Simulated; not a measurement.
# Gd (hcp): which electronic and magnetic state is lowest, part 2 of 2

Task: compare starts of the moments and shells of Gd (hcp) at a fixed cell.

DFT LDA+U (U_eff = 5 eV on Gd 4f), scalar-relativistic, plane waves, PAW. The steps go on from the part before.

## (4) Antiferromagnetic in the cell, signs +-

Input file input.yaml:

```yaml
crystal:
  lattice:
    - [3.6399995402, 0.0, 0.0]
    - [-1.8199997701, 3.1523320716, 0.0]
    - [0.0, 0.0, 5.7803192698]
  atoms:
    - { symbol: Gd, position: [0.3333333333, 0.6666666667, 0.75], spin: 7.0 }
    - { symbol: Gd, position: [0.6666666667, 0.3333333333, 0.25], spin: -7.0 }
basis:
  ecutwfc: 420
  ecutrho_ratio: 4
kpoints:
  mp_grid: { grid: [10, 10, 6] }
hamiltonian:
  xc: lda
  hubbard: { sites: [{ species: Gd, l: f, u_eff: 5.0 }] }
scf:
  occupations: { method: gaussian, width: 0.05 }
  lower_state_search: "off"
output:
  forces: true
  stress: true
  eigenvalues: true
  populations: true
  hubbard: { sites: [{ species: Gd, l: f }] }
  write_density: true
  write_potential: true
  elf: true
  volumetric_format: npy
magnetization:
  spin_polarized: true
checkpoint:
  read: start.run
  write: ck
  compress: false
  write_wavefunctions: false
  write_every: 100000
```

start.run holds the state that an earlier run reached from these same starting moments.

Launch:

```console
> dft run input.yaml --threads 4 --pin off --max-ram 9216MiB --backend cpu --events-out ev --progress --plain --runs-dir out
```

The log of the run:

```text
Warning: RAYON_NUM_THREADS=4 ignored (pool sized by the plan → 4); use --threads N
Gd: projections on atomic orbitals take those of the free atom [Kr 4d10] 4f7 5s2 5p6 5d1 6s2, of charge +0.00 (hamiltonian.pseudopotentials.projection_atoms); the dataset's partial waves leave at most 2.5e-4 of an orbital's norm unspanned inside its sphere
Engine: dft, x86_64-unknown-linux-gnu
Pseudopotentials: kind: paw
Pseudopotential: Gd, paw, valence charge 18, recommended cutoff 420 eV (normal), Gd.paw
Functional definition: SPW92
  exchange = slater_x
  correlation = pw_c
Crystal: 2 atoms, lattice volume = 66.326 Å³
Basis set: ecut = 420 eV, 1291 PW (Γ)
Bands: 30, of which v1, the nominal top of the filled ones, is band 18 counted from 1 (17 counted from 0)
Symmetry: 12 space group operations
Space group: P-6m2 (ITA 187), of the structure as read, at distance tolerance 4.0e-5 Å
Magnetic group: BNS 194.267 (UNI 1497), of the structure as read, at distance tolerance 4.0e-5 Å
k-points: 56 of 600 (time reversal used)
Non-local potential: Gd, projectors of the file, l = 0: 3, l = 1: 2, l = 2: 2, l = 3: 3
PAW form: soft (Blöchl's): semilocal exchange-correlation on the pseudo side does not see the compensation charge
PAW frozen core: Gd, regenerated for the run's functional, and the local potential with it (the file was generated under x = pbe(κ = 0.804, μ = 0.2195149727645171), c = pbe(β = 0.06672455060314922))
PAW one-centre angular grid: Gd, 590 points (default); XC on 64 Gauss nodes
Initial density: read from a saved state, or passed on in memory by an earlier SCF of this step, an earlier step, the calling program or the single point that the run made first
Stability of the state it starts from, as read at its close in the collinear treatment: not read negative (Ritz values of 1 − χ₀K, real part plus size of imaginary part, from 0.77 to 0.91, by its mixing steps under the symmetry group of the SCF that read it); its run was given moments
Starting moments: Σ|m| = 14 μB on 2 of 2 sites; this step starts from the density that it was given
Initial wavefunctions: pseudopotential atomic-orbital guess
Functional: x = slater, c = lda
iter 1 solved again at ethr=1.07e-6 eV; its pass at ethr=3.10e-3 eV (dr2=3.86e-4 eV) is discarded
SCF iter   1: F=—  HF=-18253.305205 eV  |F-HF|=—  |Δ(HF+E_count)|=         —  Δρ=5.86e-4 (↑5.86e-4 ↓5.84e-4)  dr2=3.82e-4  dr2_m=1.17e-4  M=-0.000 μB ∫|m|=15.029 μB  β_m=0.30  ethr=1.07e-6  ⟨swp⟩=3.3  Hψ=21497  notcnv=0
preconditioner: auto → Kerker (q_TF=auto, 2.464 Å⁻¹)  [metal: Δε(μ)=0.007 eV  Ē_g=13.850 eV  σ=0.050 eV  W_gap=0.08  n_scr=22 (ndim 8)  ℏωp=25.8 eV  f_vac=0.000  D(μ)=2.98/eV (n_scr^D=22)]
spin=Collinear: Kerker preconditioning applied to the charge; magnetization (m = ρ↑ − ρ↓) channel mixes plain (no charge-response kernel on spin).
SCF iter   2: F=—  HF=-18253.305259 eV  |F-HF|=—  |Δ(HF+E_count)|=   5.43e-5  Δρ=4.49e-4 (↑4.49e-4 ↓4.48e-4)  dr2=2.40e-4  dr2_m=6.97e-5  M=-0.000 μB ∫|m|=15.027 μB  β_m=0.65  ethr=1.06e-6  ⟨swp⟩=1.0  Hψ=3360  notcnv=0
SCF iter   3: F=—  HF=-18253.305355 eV  |F-HF|=—  |Δ(HF+E_count)|=   9.55e-5  Δρ=5.48e-5 (↑5.39e-5 ↓5.48e-5)  dr2=6.16e-6  dr2_m=6.13e-7  M=-0.000 μB ∫|m|=15.019 μB  β_m=0.82  ethr=6.65e-7  ⟨swp⟩=2.0  Hψ=5202  notcnv=0
SCF iter   4: F=—  HF=-18253.305355 eV  |F-HF|=—  |Δ(HF+E_count)|=   5.48e-7  Δρ=2.23e-5 (↑1.82e-5 ↓2.23e-5)  dr2=9.24e-7  dr2_m=5.50e-8  M=0.000 μB ∫|m|=15.018 μB  β_m=0.73  ethr=1.71e-8  ⟨swp⟩=2.2  Hψ=5101  notcnv=0
SCF iter   5: F=-18253.305355 eV  HF=-18253.305355 eV  |F-HF|=3.34e-8  |Δ(HF+E_count)|=   4.65e-7  Δρ=6.02e-6 (↑5.83e-6 ↓6.02e-6)  dr2=8.46e-8  dr2_m=5.19e-9  M=-0.000 μB ∫|m|=15.017 μB  ethr=2.78e-10  ⟨swp⟩=9.1  Hψ=24789  notcnv=0
SCF 1 converged in 5 iterations: F = -18253.305355 eV  dr2 = 8.46e-8
WARN: this result may not be the lowest state: it starts from a saved state, and a run that led to that state saw a lower one. See that run's warnings
SCF converged after 5 iterations
Magnetization: -0.0000 μB (18.0000 up, 18.0000 down)
Absolute magnetization: 15.0173 μB (∫|ρ↑−ρ↓|, with the PAW one-centre terms)
Spin contamination: 7.3317 ħ² per cell (⟨S²⟩ above its minimum at these occupations)
Per-site moments (μB) at R_I (Å): [(7.34599597789769, 1.474048703921451), (-7.345999231273077, 1.474048703921451)]
Free energy (F): -18253.305355 eV
Harris-Foulkes:  -18253.305355 eV  (|F-HF|=3.34e-8)
Internal energy: -18253.301588 eV  (E = F + TS)
E sigma→0 (E₀):  -18253.303472 eV
Entropy (-TS):   -0.003766 eV (-1.883 meV/atom)
Fermi energy:    11.947230 eV
--- Per-component energies (eV) ---
  E_band       = -119.156313
  E_kinetic    = 808.396039
  E_local      = -4250.914987  (includes V_loc(G=0)·N_el)
  E_nonlocal   = 585.792613
  E_hartree    = 1745.737509
  E_xc         = -462.625337
  E_vxc        = -504.892000  (∫ρ·V_xc dr)
  E_hubbard    = 0.086108  (on-site DFT+U / exact-exchange correction)
  E_vhub       = -34.874304  (the Hubbard potential's part of the band-sum identity)
  E_paw        = -12488.773548  (= ΣΔE_a)
  E_vpaw       = -214.130038  (= ΣTr[D̂ρ^β])
  E_aug_tail   = 0.000000  (compensation charges beyond the density's cutoff)
  E_ewald      = -4193.558052
  E_core_change = 2.558066  (= ΣΔE_core)
  E_smearing   = -0.003766  (= −TS)
  E_closure    = -0.000000  (closes the sum)
  Σ components = -18253.305355   (vs F -18253.305355, Δ=0.00e0)
--- Forces (eV/Å), atoms counted from 1 ---
  atom   1  Gd    -0.00000000    -0.00000000     0.00000000
  atom   2  Gd     0.00000000     0.00000000     0.00000000
  max |Σ_I F_I| component: 4.63e-18 eV/Å
--- Stress (GPa, compression-positive) ---
       -4.423113       0.000000       0.000000
        0.000000      -4.423113       0.000000
        0.000000       0.000000      -3.700650
  P = ⅓ Tr σ = -4.1823 GPa (-41.823 kbar)
--- Band table (eV; the first three rows and the last of 112) ---
  k-point 0 ↑: bands = ["-33.4473", "-30.4135", "-10.9043", "-10.5825", "-10.5825", "-8.5083", "-8.2071", "-8.2071", "4.2337", "4.2767", "4.2956", "4.2956", "4.3254", "4.3254", "4.3697", "7.2677", "9.8981", "13.3065", "13.3065", "13.4548", "13.7993", "14.1697", "14.1697", "14.3180", "14.3608", "14.4461", "14.4461", "14.5368", "14.6650", "14.6650"]
  k-point 1 ↑: bands = ["-33.4472", "-30.4137", "-10.8908", "-10.5822", "-10.5822", "-8.5302", "-8.2075", "-8.2075", "4.2339", "4.2763", "4.2959", "4.2959", "4.3253", "4.3253", "4.3697", "7.4646", "9.8343", "13.1109", "13.2605", "13.2605", "13.7139", "14.0935", "14.0935", "14.2355", "14.3957", "14.3957", "14.4110", "14.5368", "14.5696", "14.5696"]
  k-point 2 ↑: bands = ["-33.4471", "-30.4140", "-10.8629", "-10.5817", "-10.5817", "-8.5747", "-8.2085", "-8.2085", "4.2344", "4.2753", "4.2965", "4.2965", "4.3250", "4.3250", "4.3697", "8.0013", "9.5264", "12.6483", "13.1969", "13.1969", "13.3882", "13.9195", "13.9195", "14.2099", "14.3659", "14.3659", "14.4284", "14.4673", "14.4673", "14.5368"]
  k-point 55 ↓: bands = ["-33.4073", "-30.3636", "-10.9708", "-10.8737", "-10.7896", "-8.6527", "-8.5465", "-8.4609", "4.2658", "4.2888", "4.2974", "4.3031", "4.3117", "4.3237", "4.3367", "11.1207", "11.1399", "11.7423", "11.9431", "12.2592", "13.0267", "14.0385", "14.2898", "14.3714", "14.4101", "14.4631", "14.4792", "14.4829", "14.7220", "15.1971"]
Occupation matrices written to <dir>
--- Löwdin populations: 2 sites ---
  site symbol       q [e]    m [muB]
     0     Gd     17.9703     7.5610
     1     Gd     17.9703    -7.5611
  spilling = 0.001651 (of n_electrons = 36.000000)
--- Occupation matrices: 2 shells (run DFT+U table (all-electron-ortho-atomic); ε = 4.96e-4) ---
  Gd0 f_4F: site group D3h (-6m2)
  Gd0 f_4F up     Tr n = 6.9960  λ = 0.999 0.999 0.999 0.999 0.999 0.999 1.000  [7× z3 0.14 E''(0.29)]
  Gd0 f_4F dn     Tr n = 0.0133  λ = 0.001 0.001 0.001 0.001 0.002 0.002 0.005  [3× xz2 0.33 E'(0.67) | y(3x2-y2) 1.00 A1'(1.00) | 2× z(x2-y2) 0.50 E''(1.00) | z3 1.00 A2''(1.00)]
  Gd1 f_4F: site group D3h (-6m2)
  Gd1 f_4F up     Tr n = 0.0133  λ = 0.001 0.001 0.001 0.001 0.002 0.002 0.005  [3× xz2 0.33 E'(0.67) | y(3x2-y2) 1.00 A1'(1.00) | 2× z(x2-y2) 0.50 E''(1.00) | z3 1.00 A2''(1.00)]
  Gd1 f_4F dn     Tr n = 6.9960  λ = 0.999 0.999 0.999 0.999 0.999 0.999 1.000  [7× z3 0.14 E''(0.29)]
  Tr n, λ and their labels are of the run-group-symmetrised matrices; stabiliser: 24 of 48 elements of G0×{1,Θ} (closed), max defect 4.8e-7 at τ = 1.1e-4
```

It took 3.2 s on 4 threads of Intel Xeon 6975P-C (Granite Rapids), shared host; peak memory 0.63 GiB.

This gives: volume 33.163 Å³/atom, pressure -4.18 GPa, a metal on this mesh, moments in the atoms' spheres Gd 7.35, -7.35 μB.

Spin moments on the atoms, as numbers (put along z; the direction is arbitrary without spin–orbit coupling):

| atom | x (μB) | y (μB) | z (μB) |
| --- | --- | --- | --- |
| Gd1 | 0.00 | 0.00 | 7.35 |
| Gd2 | 0.00 | 0.00 | -7.35 |

Density in a lattice plane of the grid's cell (edges 3.64 and 5.78 Å, at 0.333 of the third edge), which holds Gd.

Values in e/Å³, 12 rows by 8 columns:
```
 0.12  0.14  0.14  0.11  0.10  0.10  0.10  0.10
 0.20  0.34  0.32  0.17  0.11  0.11  0.11  0.12
 0.28  0.55  0.50  0.23  0.12  0.11  0.11  0.14
 0.20  0.34  0.32  0.17  0.11  0.11  0.11  0.12
 0.12  0.14  0.14  0.11  0.10  0.10  0.10  0.10
 0.10  0.10  0.10  0.10  0.12  0.15  0.15  0.11
 0.12  0.09  0.10  0.14  0.40  0.84  0.71  0.28
 0.20  0.10  0.11  0.36  2.34  6.54  5.28  1.30
 0.28  0.11  0.12  0.58  4.73 12.41 10.37  2.53
 0.20  0.10  0.11  0.36  2.34  6.59  5.30  1.30
 0.12  0.09  0.10  0.15  0.42  0.92  0.77  0.29
 0.10  0.10  0.10  0.10  0.12  0.15  0.14  0.11
```
Columns run along the first of these edges and rows up along the second, over one cell in 8 and 12 even steps from the bottom left corner. Atoms in the plane (fractional): Gd at (0.67, 0.25).

ELF in the same plane.

Ten even steps from ' ' (0.13) to '@' (0.83):
```
..          ....::::------::::..
              ..--==++**++--::  
    ......      ::==****++--..  
  ::----::..    ..==****++::    
..::====--..    ..==****==::    
  ::----::..    ..==****++::    
    ......      ::==****++--..  
              ..--==++++++--::  
..          ..::::--------::::..
..::::::::....                ..
..::------..      ..::::..      
  ..::--..    ..==**####**==::  
    ....    ..++%%@@@@@@@@%%**::
      ..    --##@@@@##**%%@@%%==
..          ==%%@@%%::..**@@@@++
      ..    --##@@@@##**%%@@%%==
    ....    ..==%%@@@@@@@@%%**::
  ..::--..    ..==**##%%##++::  
..::----::..      ..::::..      
..::::::::::..                ..
```
Columns run along the first of these edges and rows up along the second, over one cell in 16 and 20 even steps from the bottom left corner. Atoms in the plane (fractional): Gd at (0.67, 0.25).

Both are smooth fields of the valence electrons: close to the nuclei they are not physical.

Spin density (up less down) in a lattice plane of the grid's cell (edges 3.64 and 5.78 Å, at 0.333 of the third edge), which holds Gd.

Ten even steps from ' ' (-13.91 e/Å³) to '@' (0.09 e/Å³):
```
@@@@@@@@@@@@@@@@@@@@@@@@@@@@@@@@
@@@@@@@@@@@@@@@@@@@@@@@@@@@@@@@@
@@@@@@@@@@@@@@@@@@@@@@@@@@@@@@@@
@@@@@@@@@@@@@@@@@@@@@@@@@@@@@@@@
@@@@@@@@@@@@@@@@@@@@@@@@@@@@@@@@
@@@@@@@@@@@@@@@@@@@@@@@@@@@@@@@@
@@@@@@@@@@@@@@@@@@@@@@@@@@@@@@@@
@@@@@@@@@@@@@@@@@@@@@@@@@@@@@@@@
@@@@@@@@@@@@@@@@@@@@@@@@@@@@@@@@
@@@@@@@@@@@@@@@@@@@@@@@@@@@@@@@@
@@@@@@@@@@@@@@@@@@@@@@@@@@@@@@@@
@@@@@@@@@@@@@@@@@@@@@@@@@@@@@@@@
@@@@@@@@@@@@@@@@@@@@%%%%%%@@@@@@
@@@@@@@@@@@@@@@@%%**----++%%@@@@
@@@@@@@@@@@@@@@@%%==    --##@@@@
@@@@@@@@@@@@@@@@%%**----++%%@@@@
@@@@@@@@@@@@@@@@@@%%%%%%%%@@@@@@
@@@@@@@@@@@@@@@@@@@@@@@@@@@@@@@@
@@@@@@@@@@@@@@@@@@@@@@@@@@@@@@@@
@@@@@@@@@@@@@@@@@@@@@@@@@@@@@@@@
```
Columns run along the first of these edges and rows up along the second, over one cell in 16 and 20 even steps from the bottom left corner. Atoms in the plane (fractional): Gd at (0.67, 0.25).

The highest ELF values outside the cores: 0.71 between the atoms, 2.6 Å from Gd.

## (5) The magnetic starts side by side

Energies have the smearing extrapolated to zero.

| start | from the base state (meV/atom) | gap (eV) | pressure (GPa) | moments in spheres (μB) |
| --- | --- | --- | --- | --- |
| ferromagnetic | 0.0 | metal | -3.73 | Gd 7.46 |
| no spin polarisation | 8828.6 | metal | 0.91 | none |
| antiferromagnetic in the cell, signs +- | 32.7 | metal | -4.18 | Gd 7.35, -7.35 |

## (6) What came out

What follows sums up all 2 parts.

```
             quantity                 value
lowest magnetic start         ferromagnetic
   next in this table  32.7 meV/atom higher
```

What this shows: The lowest state comes from the start «ferromagnetic»; the next lies 32.7 meV/atom higher. At this cell, forbidding spin polarisation costs 8829 meV/atom. With a Hubbard U or exact exchange the result depends on the state in which the open shell ends, and a lower one can't be excluded. Spin–orbit coupling is left out, though the cell holds Gd; it splits the 4f levels.
